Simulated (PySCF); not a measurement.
# BrGe₂H₆N: NMR shifts at several levels of theory, part 2 of 2

PySCF 2.14.0. Atoms count from 0. Earlier steps stand in the parts before.

## Step 9: Shielding tensors: wB97X-D/pcSseg-1

Job settings and geometry (Å):

```
{"job": {"kind": "nmr", "xc": "wB97X-D", "basis": "pcSseg-1", "pop": false}, "charge": 0, "multiplicity": 1}
Ge    -1.233188     0.218708     0.598533
N      0.215999    -0.560925    -0.239027
Ge     1.790899     0.269322    -0.583073
Br     3.011727     0.641213     1.366409
H     -2.477552    -0.606481     0.226766
H     -1.323141     1.648650     0.041969
H     -1.078579     0.260540     2.132553
H      0.290616    -1.567506    -0.114845
H      1.499109     1.658656    -1.159849
H      2.664731    -0.630293    -1.465590
```

With the program's defaults for keys left out, this is: GIAO wB97X-D/pcSseg-1 NMR shielding, non-relativistic, gas phase.

Standard output:

```text
coarse grid: 42120 points
cycle   1  E = -6785.9229597299  dE = -2.487e+00  |g| = 1.376e+00  |ddm| = 3.137e+00
cycle   2  E = -6785.9214576603  dE =  1.502e-03  |g| = 1.174e+00  |ddm| = 1.122e+00
cycle   3  E = -6786.0446278571  dE = -1.232e-01  |g| = 1.700e-01  |ddm| = 6.362e-01
cycle   4  E = -6786.0481769879  dE = -3.549e-03  |g| = 5.146e-02  |ddm| = 1.152e-01
cycle   5  E = -6786.0486509272  dE = -4.739e-04  |g| = 1.091e-02  |ddm| = 3.780e-02
cycle   6  E = -6786.0486725692  dE = -2.164e-05  |g| = 2.097e-03  |ddm| = 8.923e-03
cycle   7  E = -6786.0486738072  dE = -1.238e-06  |g| = 5.978e-04  |ddm| = 4.191e-03
final grid: 82376 points
cycle   8  E = -6786.0481116059  dE = -9.484e-07  |g| = 9.385e-04  |ddm| = 2.788e-03
cycle   9  E = -6786.0481116330  dE = -2.707e-08  |g| = 8.273e-04  |ddm| = 1.056e-03
cycle  10  E = -6786.0481116817  dE = -4.871e-08  |g| = 6.574e-05  |ddm| = 4.617e-04
cycle  11  E = -6786.0481116824  dE = -7.558e-10  |g| = 3.751e-05  |ddm| = 7.970e-05
cycle  12  E = -6786.0481116827  dE = -2.674e-10  |g| = 6.596e-06  |ddm| = 4.383e-05
converged SCF energy = -6786.0481116827

GIAO shielding tensors (ppm)
atom      isotropic    diamagn.    paramagn.     s11        s22        s33       span
  0 Ge    1465.989    2755.701   -1289.712   1355.216   1402.838   1639.913    284.697
  1 N      242.714     329.033     -86.319    213.279    245.247    269.617     56.338
  2 Ge    1329.863    2754.076   -1424.213   1168.004   1370.879   1450.705    282.701
  3 Br    2594.435    3124.657    -530.222   2255.779   2632.267   2895.258    639.480
  4 H       26.650      28.095      -1.445     19.879     21.878     38.193     18.314
  5 H       26.801      28.848      -2.047     20.314     23.491     36.596     16.283
  6 H       26.426      28.272      -1.846     19.111     23.200     36.967     17.856
  7 H       31.288      33.178      -1.890     21.494     29.207     43.163     21.669
  8 H       25.864      27.619      -1.755     18.912     21.760     36.920     18.008
  9 H       25.665      26.674      -1.009     17.946     21.363     37.686     19.739
```

Run time: 20 s. Hardware: 1 thread of Intel Xeon 6975P-C, shared host; peak memory 1 GiB.

This run: δ Ge2 0, Ge0 -136, N1 21.3, Br3 -18, H8 5.62, H4 4.75 ppm (means over like atoms).

## Step 10: Shielding tensors: LC-wPBE/pcSseg-1

Settings changed since step 9:

```diff
@@ -1,2 +1,2 @@
-{"job": {"kind": "nmr", "xc": "wB97X-D", "basis": "pcSseg-1", "pop": false}, "charge": 0, "multiplicity": 1}
+{"job": {"kind": "nmr", "xc": "LC-wPBE", "basis": "pcSseg-1", "pop": false}, "charge": 0, "multiplicity": 1}
 Ge    -1.233188     0.218708     0.598533
```

Level: GIAO LC-wPBE/pcSseg-1 NMR shielding, non-relativistic, gas phase.

Standard output:

```text
coarse grid: 42120 points
cycle   1  E = -6784.8039737149  dE = -2.501e+00  |g| = 1.531e+00  |ddm| = 3.154e+00
cycle   2  E = -6784.8276359258  dE = -2.366e-02  |g| = 1.251e+00  |ddm| = 1.107e+00
cycle   3  E = -6784.9448102522  dE = -1.172e-01  |g| = 1.578e-01  |ddm| = 5.882e-01
cycle   4  E = -6784.9472247113  dE = -2.414e-03  |g| = 3.436e-02  |ddm| = 8.687e-02
cycle   5  E = -6784.9474181809  dE = -1.935e-04  |g| = 1.113e-02  |ddm| = 2.878e-02
cycle   6  E = -6784.9474485615  dE = -3.038e-05  |g| = 3.093e-03  |ddm| = 1.227e-02
cycle   7  E = -6784.9474513308  dE = -2.769e-06  |g| = 6.724e-04  |ddm| = 5.542e-03
final grid: 82376 points
cycle   8  E = -6784.9473527382  dE = -6.380e-07  |g| = 5.388e-04  |ddm| = 1.511e-03
cycle   9  E = -6784.9473527682  dE = -2.999e-08  |g| = 4.795e-04  |ddm| = 7.508e-04
cycle  10  E = -6784.9473527854  dE = -1.721e-08  |g| = 5.216e-05  |ddm| = 2.554e-04
cycle  11  E = -6784.9473527877  dE = -2.259e-09  |g| = 3.743e-05  |ddm| = 1.561e-04
cycle  12  E = -6784.9473527881  dE = -4.457e-10  |g| = 6.374e-06  |ddm| = 7.906e-05
converged SCF energy = -6784.9473527881

GIAO shielding tensors (ppm)
atom      isotropic    diamagn.    paramagn.     s11        s22        s33       span
  0 Ge    1470.356    2755.457   -1285.102   1358.942   1409.898   1642.226    283.283
  1 N      255.179     328.820     -73.641    227.406    256.603    281.528     54.122
  2 Ge    1336.176    2753.967   -1417.791   1178.852   1374.368   1455.307    276.455
  3 Br    2641.559    3123.838    -482.280   2321.546   2684.563   2918.567    597.021
  4 H       26.665      27.979      -1.314     19.833     21.806     38.355     18.522
  5 H       26.798      28.759      -1.962     20.204     23.441     36.748     16.544
  6 H       26.483      28.195      -1.712     19.134     23.200     37.116     17.982
  7 H       31.394      33.172      -1.777     21.205     29.022     43.956     22.751
  8 H       25.906      27.522      -1.616     18.941     21.730     37.047     18.105
  9 H       25.719      26.561      -0.842     17.999     21.340     37.818     19.819
```

Run time: 25 s. Hardware: 1 thread of Intel Xeon 6975P-C, shared host; peak memory 1 GiB.

This run: δ Ge2 4, Ge0 -130, N1 12.6, Br3 -56, H8 5.51, H4 4.68 ppm (means over like atoms).

## Step 11: Nuclear shieldings: PBE0/6-31G

Settings changed since step 10:

```diff
@@ -1,2 +1,2 @@
-{"job": {"kind": "nmr", "xc": "LC-wPBE", "basis": "pcSseg-1", "pop": false}, "charge": 0, "multiplicity": 1}
+{"job": {"kind": "nmr", "xc": "PBE0", "basis": "6-31G", "pop": true}, "charge": 0, "multiplicity": 1}
 Ge    -1.233188     0.218708     0.598533
```

Level: GIAO PBE0/6-31G NMR shielding, non-relativistic, gas phase.

Standard output:

```text
coarse grid: 42120 points
cycle   1  E = -6784.5160104779  dE = -2.114e+00  |g| = 4.677e-01  |ddm| = 3.017e+00
cycle   2  E = -6784.4618777333  dE =  5.413e-02  |g| = 6.844e-01  |ddm| = 1.288e+00
cycle   3  E = -6784.5669745596  dE = -1.051e-01  |g| = 1.013e-01  |ddm| = 7.513e-01
cycle   4  E = -6784.5697287862  dE = -2.754e-03  |g| = 1.991e-02  |ddm| = 1.665e-01
cycle   5  E = -6784.5698006014  dE = -7.182e-05  |g| = 4.346e-03  |ddm| = 2.372e-02
cycle   6  E = -6784.5698030466  dE = -2.445e-06  |g| = 8.697e-04  |ddm| = 3.793e-03
final grid: 82376 points
cycle   7  E = -6784.5696596329  dE = -4.694e-08  |g| = 8.661e-04  |ddm| = 1.698e-03
cycle   8  E = -6784.5696595315  dE =  1.015e-07  |g| = 1.074e-03  |ddm| = 1.618e-03
cycle   9  E = -6784.5696597267  dE = -1.952e-07  |g| = 2.339e-04  |ddm| = 1.065e-03
cycle  10  E = -6784.5696597378  dE = -1.114e-08  |g| = 8.016e-06  |ddm| = 2.150e-04
cycle  11  E = -6784.5696597378  dE = -2.183e-11  |g| = 1.688e-06  |ddm| = 1.698e-05
converged SCF energy = -6784.5696597378

GIAO shielding tensors (ppm)
atom      isotropic    diamagn.    paramagn.     s11        s22        s33       span
  0 Ge    1765.523    2749.183    -983.660   1684.674   1706.534   1905.361    220.687
  1 N      247.228     324.623     -77.395    214.684    254.256    272.744     58.060
  2 Ge    1655.922    2748.233   -1092.311   1505.457   1686.386   1775.924    270.467
  3 Br    2640.884    3123.224    -482.340   2289.413   2738.813   2894.426    605.014
  4 H       27.562      28.622      -1.060     20.459     23.002     39.226     18.768
  5 H       27.666      29.167      -1.500     20.733     24.780     37.486     16.754
  6 H       27.424      28.519      -1.095     19.870     24.381     38.022     18.152
  7 H       33.401      32.179       1.222     22.854     30.902     46.446     23.592
  8 H       26.826      28.508      -1.682     19.720     22.753     38.006     18.286
  9 H       26.749      27.958      -1.210     18.800     22.428     39.017     20.217
```

Wall time 9.1 s (1 thread of Intel Xeon 6975P-C, shared host); peak memory 0.71 GiB.

In short: δ Ge2 40, Ge0 -70, N1 13.5, Br3 -56, H8 5.82, H4 5.06 ppm (means over like atoms).

## Step 12: Shielding tensors: PBE0/STO-3G

Settings changed since step 11:

```diff
@@ -1,2 +1,2 @@
-{"job": {"kind": "nmr", "xc": "PBE0", "basis": "6-31G", "pop": true}, "charge": 0, "multiplicity": 1}
+{"job": {"kind": "nmr", "xc": "PBE0", "basis": "STO-3G", "pop": true}, "charge": 0, "multiplicity": 1}
 Ge    -1.233188     0.218708     0.598533
```

Level: GIAO PBE0/STO-3G NMR shielding, non-relativistic, gas phase.

Standard output:

```text
coarse grid: 42120 points
cycle   1  E = -6708.9101887716  dE = -8.128e+00  |g| = 7.407e-01  |ddm| = 3.622e+00
cycle   2  E = -6708.9602974444  dE = -5.011e-02  |g| = 7.142e-01  |ddm| = 2.279e+00
cycle   3  E = -6709.1141175945  dE = -1.538e-01  |g| = 1.671e-01  |ddm| = 1.274e+00
cycle   4  E = -6709.1238884821  dE = -9.771e-03  |g| = 1.894e-02  |ddm| = 3.080e-01
cycle   5  E = -6709.1240250953  dE = -1.366e-04  |g| = 3.578e-03  |ddm| = 3.958e-02
cycle   6  E = -6709.1240317326  dE = -6.637e-06  |g| = 5.039e-04  |ddm| = 1.013e-02
final grid: 82376 points
cycle   7  E = -6709.1239800286  dE = -1.289e-07  |g| = 3.072e-04  |ddm| = 1.991e-03
cycle   8  E = -6709.1239800245  dE =  4.158e-09  |g| = 3.736e-04  |ddm| = 1.311e-03
cycle   9  E = -6709.1239800719  dE = -4.742e-08  |g| = 3.439e-05  |ddm| = 6.224e-04
cycle  10  E = -6709.1239800725  dE = -5.894e-10  |g| = 3.767e-06  |ddm| = 7.856e-05
converged SCF energy = -6709.1239800725

GIAO shielding tensors (ppm)
atom      isotropic    diamagn.    paramagn.     s11        s22        s33       span
  0 Ge    2078.895    2730.155    -651.260   1970.518   1982.386   2283.781    313.263
  1 N      381.067     310.162      70.905    333.929    351.030    458.243    124.313
  2 Ge    2024.538    2731.042    -706.504   1845.275   2033.392   2194.947    349.673
  3 Br    3174.393    3098.534      75.859   3013.963   3206.683   3302.533    288.570
  4 H       30.350      30.997      -0.647     24.087     25.598     41.365     17.278
  5 H       30.401      32.059      -1.659     23.618     27.552     40.031     16.413
  6 H       30.555      31.238      -0.682     24.226     27.397     40.042     15.816
  7 H       35.718      31.900       3.817     21.550     32.915     52.687     31.137
  8 H       30.022      31.497      -1.474     23.593     25.935     40.539     16.945
  9 H       29.965      30.231      -0.265     23.066     25.593     41.237     18.171
```

Run time: 4.7 s. Hardware: 1 thread of Intel Xeon 6975P-C, shared host; peak memory 0.51 GiB.

Key values: δ Ge2 28, Ge0 -27, N1 -86.4, Br3 -334, H8 2.61, H4 2.17 ppm (means over like atoms).

## Step 13: Comparing the runs: NMR shifts

Shifts (ppm), means over like atoms, with basis size and wall time:

| run | H8 | H4 | H7 | Ge2 | Ge0 | N1 | Br3 | functions | time |
| --- | --- | --- | --- | --- | --- | --- | --- | --- | --- |
| PBE0/pcSseg-1 | 5.74 | 4.82 | 0.17 | 3 | -134 | 25.9 | 11 | 170 | 15 s |
| mPW1PW91/pcSseg-1 | 5.73 | 4.80 | 0.19 | 4 | -133 | 25.9 | 6 | 170 | 15 s |
| WP04/pcSseg-1 | 5.15 | 4.22 | 0.41 | -15 | -143 | 29.1 | -32 | 170 | 15 s |
| B97-2/pcSseg-1 | 5.69 | 4.77 | 0.21 | -2 | -136 | 26.4 | 5 | 170 | 16 s |
| BHandHLYP/pcSseg-1 | 5.46 | 4.61 | -0.03 | -4 | -136 | 19.1 | -49 | 170 | 15 s |
| CAM-B3LYP/pcSseg-1 | 5.64 | 4.76 | 0.07 | 0 | -142 | 26.1 | -8 | 170 | 22 s |
| wB97X-D/pcSseg-1 | 5.62 | 4.75 | 0.09 | 0 | -136 | 21.3 | -18 | 170 | 20 s |
| LC-wPBE/pcSseg-1 | 5.51 | 4.68 | -0.07 | 4 | -130 | 12.6 | -56 | 170 | 25 s |
| PBE0/6-31G | 5.82 | 5.06 | -0.79 | 40 | -70 | 13.5 | -56 | 102 | 9.1 s |
| PBE0/STO-3G | 2.61 | 2.17 | -3.11 | 28 | -27 | -86.4 | -334 | 65 | 4.7 s |

## Step 14: Summary of results

The summary covers parts 1 to 2.

| quantity | value |
| --- | --- |
| point group | C1 |
| rotational constants (main isotopes) | 2.85, 0.64, 0.54 GHz |
| ¹H shifts against TMS (PBE0/pcSseg-1, means over atoms taken as alike) | 5.74, 4.82, 0.17 ppm |
| ⁷³Ge shifts against GeMe4 (PBE0/pcSseg-1) | 3, -134 ppm |
| ¹⁵N shifts against NH3 (PBE0/pcSseg-1) | 25.9 ppm |
| ⁷⁹Br shifts against HBr (PBE0/pcSseg-1) | 11 ppm |
| range of the shift of Ge0 (minimal bases aside) | -143 to -70 ppm |
| property runs in this session | 10, of which 0 failed and 1 gave unsound results |

What this shows: Single values in the summary come from the first sound run of each kind (PBE0/pcSseg-1), which need not be the best level. The start of the PBE0/def2-SVP relaxation was shaken at random by about 0.01 Å, so part of the energy gained, and of the first lengths quoted, undoes that. Over 45 steps the energy fell by 0.104 eV; of the close pairs, Ge0–N1 changed most, 1.799 to 1.846 Å. At PBE0/pcSseg-1: Shielding is most anisotropic at Br3 (span 648 ppm, paramagnetic term -551 ppm). Leaving out the minimal-basis runs, which are unusable for shieldings: Across the 9 runs the shift of Ge0 moves most, between -143 (WP04/pcSseg-1) and -70 ppm (PBE0/6-31G). Spin-orbit coupling is left out, which matters for shieldings and couplings at and beside the heavy atoms. The geometry optimisation behind these runs did not converge, so the values belong to an unrelaxed structure.
